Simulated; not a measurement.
# Al3BSb4: further runs on a relaxed guess

This session takes a relaxed cell of Al3BSb4 and sets out to compute bands, density of states and charges.

Method: DFT PBE, scalar-relativistic, plane waves, PAW.

1 further run of the same task is left out (set aside as unsound or not needed).

## (1) The structure to begin with

Symmetry: P-4m2, No. 115, tetragonal system. Conventional cell: a = 4.209 Å, b = 4.209 Å, c = 12.208 Å, α = 90.00°, β = 90.00°, γ = 90.00°. Al (site symmetry 2mm) is surrounded by 4 Sb at 2.65 to 2.66 Å. Al (site symmetry -4m2) is surrounded by 4 Sb at 2.66 Å. B (site symmetry -4m2) is surrounded by 4 Sb at 2.44 Å. Around Sb (site symmetry 2mm) lie 2 B at 2.44 Å and 2 Al at 2.66 Å. Sb (site symmetry 2mm) has 4 Al at 2.65 to 2.66 Å as nearest neighbours.

As a file:

```cif
data_structure
_symmetry_space_group_name_H-M 'P-4m2'
_symmetry_Int_Tables_number 115
_cell_length_a 4.2094
_cell_length_b 4.2094
_cell_length_c 12.2081
_cell_angle_alpha 90.000
_cell_angle_beta 90.000
_cell_angle_gamma 90.000
_cell_volume 216.31
loop_
_atom_site_label
_atom_site_type_symbol
_atom_site_symmetry_multiplicity
_atom_site_Wyckoff_symbol
_atom_site_fract_x
_atom_site_fract_y
_atom_site_fract_z
_atom_site_occupancy
Al1 Al 2 f 0.50000 0.50000 0.23507 1
Al2 Al 1 d 0.00000 0.00000 0.50000 1
B1 B 1 a 0.00000 0.00000 0.00000 1
Sb1 Sb 2 g 0.50000 0.00000 0.89874 1
Sb2 Sb 2 g 0.50000 0.00000 0.36741 1
```

It is the end of an earlier relaxation with the same method, from a generated guess; it needn't be the stable form of this composition. At a tolerance of 0.02 Å it has space group P-4m2 (No. 115); it has 27.04 Å³/atom, an uncorrected energy of +0.09 eV/atom over the elements.

## (2) Bands, states and charges

The input, input.yaml:

```yaml
crystal:
  lattice:
    - [4.2093624651, 0.0, 0.0]
    - [0.0, 4.2093624651, 0.0]
    - [0.0, 0.0, 12.2080949365]
  atoms:
    - { symbol: Al, position: [0.5, 0.5, 0.2350719528] }
    - { symbol: Al, position: [0.0, 0.0, 0.5] }
    - { symbol: Al, position: [0.5, 0.5, 0.7649280472] }
    - { symbol: B, position: [0.0, 0.0, 0.0] }
    - { symbol: Sb, position: [0.5, 0.0, 0.8987391876] }
    - { symbol: Sb, position: [0.0, 0.5, 0.1012608124] }
    - { symbol: Sb, position: [0.5, 0.0, 0.3674096191] }
    - { symbol: Sb, position: [0.0, 0.5, 0.6325903809] }
basis:
  ecutwfc: 420
kpoints:
  mp_grid: { grid: [8, 8, 4] }
  band_path:
    path:
      - [[0.0, 0.0, 0.0], [0.0, 0.5, 0.0], [0.5, 0.5, 0.0], [0.0, 0.0, 0.0], [0.0, 0.0, 0.5], [0.0, 0.5, 0.5], [0.5, 0.5, 0.5], [0.0, 0.0, 0.5]]
      - [[0.0, 0.5, 0.0], [0.0, 0.5, 0.5]]
      - [[0.5, 0.5, 0.0], [0.5, 0.5, 0.5]]
    npoints: 14
hamiltonian:
  xc: pbe
scf:
  occupations: { method: gaussian, width: 0.01 }
  n_extra_bands: 20
output:
  forces: true
  stress: true
  eigenvalues: true
  populations: true
  dos: { projected: true, de: 0.02, nscf_kmesh: { grid: [10, 10, 5] } }
  bader: true
  write_density: true
  write_potential: true
  elf: true
  volumetric_format: npy
```

Launch:

```console
$ dft run input.yaml --threads 1 --pin off --max-ram 2560MiB --backend cpu --events-out ev --progress --plain --runs-dir out
```

The program printed:

```text
Warning: RAYON_NUM_THREADS=1 ignored (pool sized by the plan → 1); use --threads N
scf.n_extra_bands = 20 over 36 filled bands (N_el = 72.0): the run solves 56 bands
Engine: dft, x86_64-unknown-linux-gnu
Pseudopotentials: kind: paw
Pseudopotential: Al, paw, valence charge 3, recommended cutoff 420 eV (normal), Al.paw
Pseudopotential: B, paw, valence charge 3, recommended cutoff 420 eV (normal), B.paw
Pseudopotential: Sb, paw, valence charge 15, recommended cutoff 420 eV (normal), Sb.paw
Functional definition: PBE
  parameter kappa = 0.804
  parameter beta = 0.06672455060314922
  exchange = pbe_x(kappa = kappa, mu = beta*pi^2/3)
  correlation = pbe_c(beta = beta)
Crystal: 8 atoms, lattice volume = 216.312 Å³
Basis set: ecut = 420 eV, 4205 PW (Γ), exchange–correlation on 60×60×180 points (8 copies of the dense FFT grid, shifted against one another)
Bands: 56, of which v1, the nominal top of the filled ones, is band 36 counted from 1 (35 counted from 0)
Symmetry: 8 space group operations
Space group: P-4m2 (ITA 115), of the structure as read, at distance tolerance 6.0e-5 Å
k-points: 45 of 256 (time reversal used)
Non-local potential: Al, projectors of the file, l = 0: 2, l = 1: 2, l = 2: 1
Non-local potential: B, projectors of the file, l = 0: 2, l = 1: 2, l = 2: 1
Non-local potential: Sb, projectors of the file, l = 0: 2, l = 1: 2, l = 2: 2, l = 3: 2
PAW form: soft (Blöchl's): semilocal exchange-correlation on the pseudo side does not see the compensation charge
PAW one-centre angular grid: Al, 110 points (default); XC on 64 Gauss nodes
PAW one-centre angular grid: B, 110 points (default); XC on 64 Gauss nodes
PAW one-centre angular grid: Sb, 590 points (default); XC on 64 Gauss nodes
Initial density: superposition of atomic densities (neutral atoms: chi_scale 0, normalization atom), corrected by the library's trained network
Initial wavefunctions: pseudopotential atomic-orbital guess
Functional: x = pbe(κ = 0.804, μ = 0.2195149727645171), c = pbe(β = 0.06672455060314922)
SCF iter   1: F=—  HF=-27705.690893 eV  |F-HF|=—  |Δ(HF+E_count)|=         —  Δρ=2.46e-3  dr2=5.39e-2  ethr=1.77e-3  ⟨swp⟩=6.8  Hψ=11654  notcnv=0  defer=300
preconditioner: auto → Resta (q_TF=auto, 2.271 Å⁻¹)  ε∞=3.3  [insulator: Δε(μ)=0.248 eV  Ē_g=9.498 eV  σ=0.010 eV  W_gap=1.00  n_scr=48 (ndim 8)  ℏωp=14.3 eV  f_vac=0.013  D(μ)=0.00/eV (n_scr^D=0)  ε∞_Penn≈3.3]
SCF iter   2: F=—  HF=-27705.680462 eV  |F-HF|=—  |Δ(HF+E_count)|=   1.04e-2  Δρ=1.11e-3  dr2=6.35e-3  ethr=7.49e-5  ⟨swp⟩=2.9  Hψ=4318  notcnv=0  defer=624
SCF iter   3: F=—  HF=-27705.679782 eV  |F-HF|=—  |Δ(HF+E_count)|=   6.80e-4  Δρ=5.47e-4  dr2=1.29e-3  ethr=8.82e-6  ⟨swp⟩=2.0  Hψ=2410  notcnv=0  defer=625
SCF iter   4: F=—  HF=-27705.679982 eV  |F-HF|=—  |Δ(HF+E_count)|=   2.00e-4  Δρ=2.78e-4  dr2=4.42e-4  ethr=1.79e-6  ⟨swp⟩=2.0  Hψ=2759  notcnv=0  defer=625
SCF iter   5: F=—  HF=-27705.680030 eV  |F-HF|=—  |Δ(HF+E_count)|=   4.76e-5  Δρ=9.56e-5  dr2=3.89e-5  ethr=6.14e-7  ⟨swp⟩=2.0  Hψ=2372  notcnv=0  defer=625
SCF iter   6: F=—  HF=-27705.680195 eV  |F-HF|=—  |Δ(HF+E_count)|=   1.65e-4  Δρ=3.05e-5  dr2=2.71e-6  ethr=5.40e-8  ⟨swp⟩=2.7  Hψ=2973  notcnv=0  defer=625
SCF iter   7: F=—  HF=-27705.680196 eV  |F-HF|=—  |Δ(HF+E_count)|=   1.68e-6  Δρ=8.31e-6  dr2=2.10e-7  ethr=3.77e-9  ⟨swp⟩=2.3  Hψ=3555  notcnv=0  defer=625
SCF iter   8: F=-27705.680197 eV  HF=-27705.680197 eV  |F-HF|=9.50e-9  |Δ(HF+E_count)|=   3.86e-7  Δρ=2.02e-6  dr2=9.96e-9  ethr=1.39e-10  ⟨swp⟩=20.1  Hψ=21075  notcnv=0
SCF 1 converged in 8 iterations: F = -27705.680197 eV  dr2 = 9.96e-9
NSCF: frozen V_eff on 129 k-points
NSCF: frozen V_eff on 63 k-points
SCF converged after 8 iterations
Free energy (F): -27705.680197 eV
Harris-Foulkes:  -27705.680197 eV  (|F-HF|=9.50e-9)
Internal energy: -27705.680197 eV  (E = F + TS)
E sigma→0 (E₀):  -27705.680197 eV
Fermi energy:    6.926845 eV
--- Per-component energies (eV) ---
  E_band       = -804.986573
  E_kinetic    = 937.221163
  E_local      = -7721.382013  (includes V_loc(G=0)·N_el)
  E_nonlocal   = 1498.736090
  E_hartree    = 3495.028240
  E_xc         = -699.938006
  E_vxc        = -503.535708  (∫ρ·V_xc dr)
  E_paw        = -19790.185950  (= ΣΔE_a)
  E_vpaw       = -2006.080844  (= ΣTr[D̂ρ^β])
  E_aug_tail   = -0.000014  (compensation charges beyond the density's cutoff)
  E_ewald      = -5425.159707
  E_smearing   = -0.000000  (= −TS)
  E_closure    = 0.000000  (closes the sum)
  Σ components = -27705.680197   (vs F -27705.680197, Δ=0.00e0)
--- Forces (eV/Å), atoms counted from 1 ---
  atom   1  Al    -0.00000000     0.00000000     0.00130485
  atom   2  Al    -0.00000000     0.00000000     0.00000000
  atom   3  Al    -0.00000000     0.00000000    -0.00130485
  atom   4  B     -0.00000000     0.00000000     0.00000000
  atom   5  Sb     0.00000000     0.00000000    -0.00129593
  atom   6  Sb     0.00000000     0.00000000     0.00129593
  atom   7  Sb     0.00000000     0.00000000    -0.00070708
  atom   8  Sb     0.00000000     0.00000000     0.00070708
  max |Σ_I F_I| component: 6.07e-18 eV/Å
--- Stress (GPa, compression-positive) ---
       -0.029514       0.000000      -0.000000
        0.000000      -0.029514       0.000000
       -0.000000       0.000000      -0.034711
  P = ⅓ Tr σ = -0.0312 GPa (-0.312 kbar)
--- Band table (eV; the first three rows and the last of 45) ---
  k-point 0: bands = ["-21.9183", "-21.9183", "-21.9167", "-21.9156", "-21.9015", "-21.9015", "-21.8878", "-21.8862", "-21.8828", "-21.8757", "-21.6174", "-21.6174", "-21.6146", "-21.6146", "-21.6112", "-21.6101", "-21.6015", "-21.6010", "-21.5871", "-21.5861", "-4.6388", "-3.7488", "-3.4272", "-2.1879", "0.6520", "2.9790", "3.3416", "3.9104", "3.9104", "5.1204", "5.1204", "5.5643", "5.5643", "6.6264", "6.8318", "6.8318", "7.0216", "7.5428", "8.3687", "8.5319", "8.6099", "9.5306", "9.5452", "9.5452", "9.7005", "10.0324", "11.6843", "11.6843", "12.6306", "12.6306", "12.8120", "12.9976", "13.4839", "14.9672", "15.1425", "15.3160"]
  k-point 1: bands = ["-21.9183", "-21.9183", "-21.9167", "-21.9156", "-21.9015", "-21.9015", "-21.8878", "-21.8862", "-21.8828", "-21.8757", "-21.6174", "-21.6174", "-21.6146", "-21.6146", "-21.6112", "-21.6101", "-21.6015", "-21.6010", "-21.5871", "-21.5861", "-4.6216", "-3.8996", "-3.1873", "-2.3420", "0.8859", "2.2729", "3.9178", "3.9178", "4.0911", "5.0127", "5.0127", "5.7676", "5.7676", "6.0350", "6.6760", "6.6760", "7.2244", "7.5439", "8.3714", "8.6914", "8.9811", "9.3156", "9.4400", "9.7600", "9.7600", "10.2026", "11.2311", "11.2311", "12.5048", "13.0913", "13.0913", "13.1692", "13.8519", "14.6304", "14.8326", "14.9902"]
  k-point 2: bands = ["-21.9183", "-21.9183", "-21.9167", "-21.9156", "-21.9015", "-21.9015", "-21.8878", "-21.8862", "-21.8828", "-21.8757", "-21.6174", "-21.6174", "-21.6146", "-21.6146", "-21.6112", "-21.6101", "-21.6015", "-21.6010", "-21.5871", "-21.5861", "-4.6021", "-3.9957", "-2.9151", "-2.5817", "1.3618", "1.6171", "3.9256", "3.9256", "4.7972", "4.9385", "4.9385", "5.3557", "6.0054", "6.0054", "6.4563", "6.4563", "7.2816", "7.5411", "8.4837", "8.7924", "9.0581", "9.2379", "9.7820", "9.7925", "10.0853", "10.0853", "10.7775", "10.7775", "12.5937", "13.1662", "13.5341", "13.5341", "13.9087", "14.1609", "14.5980", "14.5980"]
  k-point 44: bands = ["-21.9266", "-21.9118", "-21.9092", "-21.9092", "-21.9083", "-21.8993", "-21.8835", "-21.8835", "-21.8782", "-21.8782", "-21.6199", "-21.6197", "-21.6167", "-21.6151", "-21.6001", "-21.6001", "-21.5978", "-21.5978", "-21.5896", "-21.5896", "-2.2589", "-2.2589", "-2.0744", "-2.0744", "-0.4857", "1.1908", "1.2809", "1.3513", "3.6230", "3.7208", "3.7723", "3.7723", "3.8129", "3.9931", "4.0323", "4.0323", "8.4809", "8.4809", "8.6450", "8.8876", "8.9165", "9.0308", "9.0316", "9.0316", "12.4904", "12.4904", "12.7039", "13.6440", "13.6440", "13.7090", "13.8772", "14.0145", "15.5815", "15.5815", "16.2872", "16.6413"]
--- Löwdin populations: 8 sites ---
  site symbol       q [e]
     0     Al      3.0202
     1     Al      2.9665
     2     Al      3.0202
     3      B      3.6415
     4     Sb     14.5999
     5     Sb     14.5999
     6     Sb     14.9795
     7     Sb     14.9795
  spilling = 0.002680 (of n_electrons = 72.000000)
--- Bader charges: 8 sites ---
  site symbol  charge [e]  shift [e]
     0     Al      1.6778     0.0023
     1     Al      1.6957     0.0023
     2     Al      1.6777     0.0023
     3      B     -0.3275     0.0003
     4     Sb     -0.6633     0.0010
     5     Sb     -0.6633     0.0010
     6     Sb     -1.6985     0.0023
     7     Sb     -1.6985     0.0023
  estimated error of the sums over rays = 4.8e-4 e
```

Run time: 3.5 min. Hardware: 1 thread of Intel Xeon Platinum 8488C (Sapphire Rapids), shared host; peak memory 1.1 GiB.

Site by site:

```tsv
atom	Löwdin electrons	Bader charge (e)	Bader volume (Å³)
Al1	3.02	+1.68	11.0
Al2	2.97	+1.70	10.9
Al3	3.02	+1.68	11.0
B4	3.64	-0.33	15.8
Sb5	14.60	-0.66	37.2
Sb6	14.60	-0.66	37.2
Sb7	14.98	-1.70	46.6
Sb8	14.98	-1.70	46.6
```

The Löwdin counts miss 0.19 of the 72 electrons, which the atomic orbitals do not span, so they are no charges.

From bands.tsv, the levels nearest the gap at the path's corners, in eV from the valence-band top:

```
point  band 33  band 34  band 35  band 36  band 37  band 38  band 39  band 40
    Γ    -1.27    -0.20     0.00     0.00     0.19     0.71     1.54     1.70
    X    -1.21    -0.91    -0.85    -0.82     0.32     1.27     2.07     2.77
    M    -2.69    -2.62    -2.62    -2.45     1.00     1.00     1.00     1.08
    Γ    -1.27    -0.20     0.00     0.00     0.19     0.71     1.54     1.70
    Z    -0.83    -0.83    -0.38    -0.38     0.45     0.71     1.65     1.96
    R    -1.98    -0.88    -0.85    -0.84     0.78     2.03     2.21     2.38
    A    -3.02    -2.84    -2.80    -2.80     1.65     1.65     1.81     2.06
    Z    -0.83    -0.83    -0.38    -0.38     0.45     0.71     1.65     1.96
    X    -1.21    -0.91    -0.85    -0.82     0.32     1.27     2.07     2.77
    R    -1.98    -0.88    -0.85    -0.84     0.78     2.03     2.21     2.38
    M    -2.69    -2.62    -2.62    -2.45     1.00     1.00     1.00     1.08
    A    -3.02    -2.84    -2.80    -2.80     1.65     1.65     1.81     2.06
```

Highest filled and lowest empty level along the path:

```
distance (1/Å)  highest filled (eV)  lowest empty (eV)
          0.00                 0.00               0.19
          0.21                -0.07               0.63
          0.43                -0.31               0.78
          0.64                -0.69               0.43
          0.85                -1.08               0.63
          1.07                -1.71               1.85
          1.28                -2.37               1.18
          1.49                -2.45               1.00
          1.79                -1.95               0.97
          2.10                -0.91               1.56
          2.40                -0.23               0.65
          2.58                -0.01               0.23
          2.66                -0.12               0.37
          2.73                -0.28               0.43
          2.81                -0.38               0.45
          3.02                -0.38               0.66
          3.23                -0.46               0.50
          3.45                -0.68               0.71
          3.66                -1.06               1.03
          3.87                -1.69               1.55
          4.08                -2.26               1.36
          4.30                -2.80               1.65
          4.60                -2.03               1.36
          4.90                -0.79               2.03
          5.20                -0.28               0.73
          5.37                -0.82               0.32
          5.45                -0.82               0.46
          5.52                -0.83               0.66
          5.59                -0.84               0.77
          5.65                -2.46               1.02
          5.72                -2.57               1.17
          5.79                -2.73               1.43
          5.87                -2.80               1.65
```

Counts of states by energy window (eV from the valence-band top), total and by projection:

| from | to | total | Al 3s | Al 3p | B 2p | Sb 5s | Sb 5p |
| --- | --- | --- | --- | --- | --- | --- | --- |
| -8 | -7 | 0.09 | 0.00 | 0.00 | 0.00 | 0.00 | 0.04 |
| -7 | -6 | 1.56 | 0.15 | 0.10 | 0.07 | 0.12 | 0.65 |
| -6 | -5 | 3.49 | 1.18 | 0.23 | 0.11 | 0.16 | 1.68 |
| -5 | -4 | 1.81 | 0.44 | 0.16 | 0.10 | 0.19 | 0.86 |
| -4 | -3 | 4.01 | 0.21 | 0.83 | 0.60 | 0.13 | 2.16 |
| -3 | -2 | 6.01 | 0.19 | 1.50 | 0.75 | 0.11 | 3.38 |
| -2 | -1 | 5.28 | 0.10 | 1.40 | 0.41 | 0.06 | 3.24 |
| -1 | 0 | 1.76 | 0.02 | 0.40 | 0.10 | 0.01 | 1.20 |
| 0 | 1 | 0.68 | 0.02 | 0.06 | 0.12 | 0.09 | 0.19 |
| 1 | 2 | 3.75 | 0.53 | 1.00 | 0.39 | 0.45 | 0.80 |
| 2 | 3 | 5.64 | 0.84 | 1.54 | 0.59 | 0.58 | 1.32 |
| 3 | 4 | 6.59 | 0.44 | 2.29 | 0.66 | 0.31 | 1.72 |
| 4 | 5 | 5.82 | 0.27 | 1.91 | 0.49 | 0.22 | 1.51 |
| 5 | 6 | 5.01 | 0.24 | 1.37 | 0.38 | 0.17 | 1.27 |

A further 48 or so states lie below the table's range.

Density in a lattice plane of the grid's cell (edges 4.21 and 12.21 Å, at 0.000 of the third edge), which holds Al and B and Sb.

Ten even steps from ' ' (0.01 e/Å³) to '@' (22.32 e/Å³):
```
        ..      
      ::@@::    
        ..      
                
                
                
                
                
                
                
                
      ..==..    
      ..##..    
                
                
                
                
                
                
                
```
Columns run along the first of these edges and rows up along the second, over one cell in 8 and 20 even steps from the bottom left corner. Atoms in the plane (fractional): Al at (0.00, 0.50), B at (0.00, 0.00), Sb at (0.50, 0.90), Sb at (0.50, 0.37).

ELF in the same plane.

Values, 12 rows by 6 columns:
```
0.63 0.71 0.24 0.00 0.24 0.71
0.05 0.25 0.38 0.29 0.38 0.25
0.01 0.03 0.17 0.33 0.17 0.03
0.10 0.06 0.02 0.01 0.02 0.06
0.48 0.36 0.10 0.02 0.10 0.36
0.43 0.33 0.65 0.46 0.65 0.33
0.48 0.85 0.40 0.14 0.40 0.85
0.10 0.47 0.31 0.03 0.31 0.47
0.01 0.10 0.42 0.53 0.42 0.10
0.05 0.03 0.02 0.04 0.02 0.03
0.63 0.39 0.07 0.02 0.07 0.39
0.02 0.69 0.62 0.43 0.62 0.69
```
Columns run along the first of these edges and rows up along the second, over one cell in 6 and 12 even steps from the bottom left corner. Atoms in the plane (fractional): Al at (0.00, 0.50), B at (0.00, 0.00), Sb at (0.50, 0.90), Sb at (0.50, 0.37).

Both are smooth fields of the valence electrons: close to the nuclei they are not physical.

The highest ELF values outside the cores: 0.93 on the Al–Sb line, 1.0 Å from Al; 0.88 on the B–Sb line, 0.9 Å from B.

## (3) Changing settings: xc lda, ecutwfc left out

The input, input.yaml:

```yaml
crystal:
  lattice:
    - [4.2093624651, 0.0, 0.0]
    - [0.0, 4.2093624651, 0.0]
    - [0.0, 0.0, 12.2080949365]
  atoms:
    - { symbol: Al, position: [0.5, 0.5, 0.2350719528] }
    - { symbol: Al, position: [0.0, 0.0, 0.5] }
    - { symbol: Al, position: [0.5, 0.5, 0.7649280472] }
    - { symbol: B, position: [0.0, 0.0, 0.0] }
    - { symbol: Sb, position: [0.5, 0.0, 0.8987391876] }
    - { symbol: Sb, position: [0.0, 0.5, 0.1012608124] }
    - { symbol: Sb, position: [0.5, 0.0, 0.3674096191] }
    - { symbol: Sb, position: [0.0, 0.5, 0.6325903809] }
kpoints:
  mp_grid: { grid: [8, 8, 4] }
hamiltonian:
  xc: lda
scf:
  occupations: { method: gaussian, width: 0.01 }
output:
  forces: true
  eigenvalues: true
  stress: true
```

Launch:

```console
$ dft run input.yaml --threads 1 --pin off --max-ram 2560MiB --backend cpu --events-out ev --progress --plain --runs-dir out
```

The program printed (excerpt; [...] marks lines left out):

```text
Warning: RAYON_NUM_THREADS=1 ignored (pool sized by the plan → 1); use --threads N
[...]
Pseudopotentials: kind: paw
Pseudopotential: Al, paw, valence charge 3, recommended cutoff 420 eV (normal), Al.paw
Pseudopotential: B, paw, valence charge 3, recommended cutoff 420 eV (normal), B.paw
Pseudopotential: Sb, paw, valence charge 15, recommended cutoff 420 eV (normal), Sb.paw
Functional definition: SPW92
[...]
Crystal: 8 atoms, lattice volume = 216.312 Å³
Basis set: ecut = 420 eV, 4205 PW (Γ)
Bands: 44, of which v1, the nominal top of the filled ones, is band 36 counted from 1 (35 counted from 0)
Symmetry: 8 space group operations
Space group: P-4m2 (ITA 115), of the structure as read, at distance tolerance 6.0e-5 Å
k-points: 45 of 256 (time reversal used)
[...]
SCF iter   1: F=—  HF=-27030.708440 eV  |F-HF|=—  |Δ(HF+E_count)|=         —  Δρ=6.59e-3  dr2=1.33e-1  ethr=1.77e-3  ⟨swp⟩=7.4  Hψ=8784  notcnv=0
[...]
SCF iter   7: F=-27030.677807 eV  HF=-27030.677807 eV  |F-HF|=1.62e-8  |Δ(HF+E_count)|=   2.08e-7  Δρ=4.93e-6  dr2=6.91e-8  ethr=1.39e-10  ⟨swp⟩=10.4  Hψ=9727  notcnv=0
[...]
SCF converged after 7 iterations
Free energy (F): -27030.677807 eV
[...]
E sigma→0 (E₀):  -27030.677807 eV
Fermi energy:    6.646473 eV
[...]
--- Forces (eV/Å), atoms counted from 1 ---
  atom   1  Al    -0.00000000     0.00000000    -0.00428579
  atom   2  Al    -0.00000000     0.00000000     0.00000000
  atom   3  Al    -0.00000000     0.00000000     0.00428579
  atom   4  B     -0.00000000     0.00000000     0.00000000
  atom   5  Sb     0.00000000     0.00000000     0.00877847
  atom   6  Sb     0.00000000     0.00000000    -0.00877847
  atom   7  Sb     0.00000000     0.00000000    -0.00218829
  atom   8  Sb     0.00000000     0.00000000     0.00218829
[...]
--- Stress (GPa, compression-positive) ---
       -3.253625       0.000000      -0.000000
        0.000000      -3.253625       0.000000
       -0.000000       0.000000      -3.335023
  P = ⅓ Tr σ = -3.2808 GPa (-32.808 kbar)
--- Band table (eV; the first three rows and the last of 45) ---
[...]
```

It took 25 s on 1 thread of Intel Xeon Platinum 8488C (Sapphire Rapids), shared host; peak memory 0.63 GiB.

```tsv
run	ending	energy change	pressure (GPa)	gap (eV)	force (eV/Å)	cycles	time
step 2	converged	-	0.0	0.19	0.00	8	3.5 min
variant	converged	not comparable	-3.3	0.17	0.01	7	25 s
```

After a change of functional the difference of the totals has no physical meaning; the pressure goes from 0.0 to -3.3 GPa and the gap on the mesh goes from 0.19 to 0.17 eV. At this fixed cell a lower pressure means that this functional prefers a smaller volume than the reference.

## (4) Summary of results

| quantity | value |
| --- | --- |
| gap | 0.19 eV, direct on the path |
| Bader charges | Al +1.68 to +1.70, B -0.33, Sb -1.70 to -0.66 e |

In words: The gap is 0.19 eV, with the valence top at Γ and the conduction bottom at Γ on the path. Of the projected weight, the top eV of the valence band is Sb 5p (69 %) and Al 3p (23 %), and the lowest eV of the conduction band Sb 5p (28 %) and B 2s (22 %). The charge transfer is moderate (1.7 e by Bader), and the ELF peak of 0.93 on the Al–Sb line shows directed, polar covalent bonding. Spin-orbit coupling is left out, which matters for the bands of Sb.
